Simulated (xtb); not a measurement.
# BNH2IF (SMILES NB(F)I) at GFN2-xTB (ALPB acetonitrile)

We compute a geometry optimisation of BNH2IF. 

The calculation is run with xtb 6.7.1 later snapshot.

4 further runs of the same task are left out: 4 set aside as unsound or not needed.

### Step 1. The molecule

The species is BNH2IF (6 atoms), meant as a singlet with charge 0. SMILES: `NB(F)I`. The shape is that of a GFN2-xTB optimisation. The run starts from this shape.

Bond lengths: N1–B2 1.379 Å, B2–F3 1.323 Å, B2–I4 2.120 Å, N1–H5 1.005 Å, N1–H6 1.006 Å. Angles: N1–B2–F3 119.3°, N1–B2–I4 121.8°, F3–B2–I4 118.9°, B2–N1–H5 124.6°, B2–N1–H6 122.1°, H5–N1–H6 113.3°.

### Step 2. A structure relaxation at GFN2-xTB (ALPB acetonitrile)

coord

```
$coord
      0.128747040871      1.448815225228      0.452910660289  n
      0.133055616435     -1.102466221107     -0.082165291899  b
      1.657233119513     -2.617384066174      1.195289568348  f
     -2.228365046159     -2.667972034530     -2.913787608822  i
     -0.963817015343      2.732695154299     -0.421994740890  h
      1.273108490160      2.206330839546      1.769766310235  h
$end
```

Command:

```sh
$ xtb coord -o --alpb acetonitrile --gfn 2 > run.log 2> xtb.err
```

The log of the run:

```text
* xtb version 6.7.1
[...]
      * Solvation model:               ALPB
        Solvent                        acetonitrile
[...]
        Solvent mass                       4.1050E+01 g/mol
[...]
          :  # basis functions                  24          :
[...]
          :  # electrons                        24          :
[...]
          :  Hamiltonian                  GFN2-xTB          :
[...]
          :  net charge                          0          :
          :  unpaired electrons                  0          :
[...]
   *** convergence criteria satisfied after 14 iterations ***
[...]
   *** GEOMETRY OPTIMIZATION CONVERGED AFTER 6 ITERATIONS ***
[...]
   *** convergence criteria satisfied after 3 iterations ***
[...]
         ::                     SUMMARY                     ::
         :::::::::::::::::::::::::::::::::::::::::::::::::::::
         :: total energy             -13.846275164345 Eh    ::
         :: w/o Gsasa/hb/shift       -13.837878440763 Eh    ::
         :: gradient norm              0.000315203106 Eh/a0 ::
         :: HOMO-LUMO gap              5.717048011724 eV    ::
         ::.................................................::
         :: SCC energy               -13.932139903729 Eh    ::
         :: -> isotropic ES            0.060105085675 Eh    ::
         :: -> anisotropic ES         -0.001364343910 Eh    ::
         :: -> anisotropic XC         -0.007113912051 Eh    ::
         :: -> dispersion             -0.002887321913 Eh    ::
         :: -> Gsolv                  -0.013028857663 Eh    ::
         ::    -> Gelec               -0.004632134081 Eh    ::
         ::    -> Gsasa               -0.011324409860 Eh    ::
         ::    -> Ghb                 -0.002270968473 Eh    ::
         ::    -> Gshift               0.005198654751 Eh    ::
[...]
        12        2.0000           -0.4165131             -11.3339 (HOMO)
        13                         -0.2064154              -5.6169 (LUMO)
[...]
     #   Z          covCN         q      C6AA      α(0)
     1   7          2.621    -0.359    29.268     8.035
     2   5          2.449     0.455    17.763     7.550
     3   9          0.772    -0.314    12.478     4.172
     4  53          0.995    -0.223   388.636    34.031
     5   1          0.860     0.223     0.994     1.562
     6   1          0.860     0.217     1.022     1.583
[...]
     #   Z sym  total        # sym  WBO       # sym  WBO       # sym  WBO
 ---------------------------------------------------------------------------
     1   7      3.383 --     2      1.433     5      0.939     6      0.934
     2   5      3.400 --     1      1.433     3      1.014     4      0.945
     3   9      1.099 --     2      1.014
     4  53      1.000 --     2      0.945
     5   1      0.950 --     1      0.939
     6   1      0.953 --     1      0.934
 ---------------------------------------------------------------------------
[...]
molecular dipole:
                 x           y           z       tot (Debye)
 q only:        0.052       1.503       0.371
   full:        0.769       1.897       1.207       6.041
molecular quadrupole (traceless):
[...]
          | TOTAL ENERGY              -13.846275164345 Eh   |
          | GRADIENT NORM               0.000315203106 Eh/α |
          | HOMO-LUMO GAP               5.717048011724 eV   |
           -------------------------------------------------
[...]
```

Standard error:

```text
normal termination of xtb
```

Run time: 0.029 s. Hardware: 1 thread of Arm Neoverse V2, shared host.

The path in brief:

```csv
step,energy from the first frame kept (eV)
0,0.0000
1,-0.0035
2,-0.0044
3,-0.0046
4,-0.0049
5,-0.0049
```

After the run. Bond lengths: N1–B2 1.372 Å, B2–F3 1.333 Å, B2–I4 2.133 Å, N1–H5 1.006 Å, N1–H6 1.007 Å. Angles: N1–B2–F3 119.9°, N1–B2–I4 122.5°, F3–B2–I4 117.6°, B2–N1–H5 124.4°, B2–N1–H6 122.2°, H5–N1–H6 113.4°.

### Step 3. Results

Level: GFN2-xTB (ALPB acetonitrile).

```
                      quantity         value
       total energy at the end  -13.84628 Eh
                 dipole moment        6.04 D
                   HOMO energy     -11.33 eV
                   LUMO energy      -5.62 eV
                 HOMO–LUMO gap       5.72 eV
             dispersion energy  -7.58 kJ/mol
    solvent term in the energy  -34.2 kJ/mol
mean polarisability (D4 model)    56.9 bohr³
```

**Reading.** At the final geometry: Bond lengths: N1–B2 1.372 Å, B2–F3 1.333 Å, B2–I4 2.133 Å, N1–H5 1.006 Å, N1–H6 1.007 Å. Angles: N1–B2–F3 119.9°, N1–B2–I4 122.5°, F3–B2–I4 117.6°, B2–N1–H5 124.4°, B2–N1–H6 122.2°, H5–N1–H6 113.4°. The optimisation took 6 steps and changed the energy by -0.005 eV.
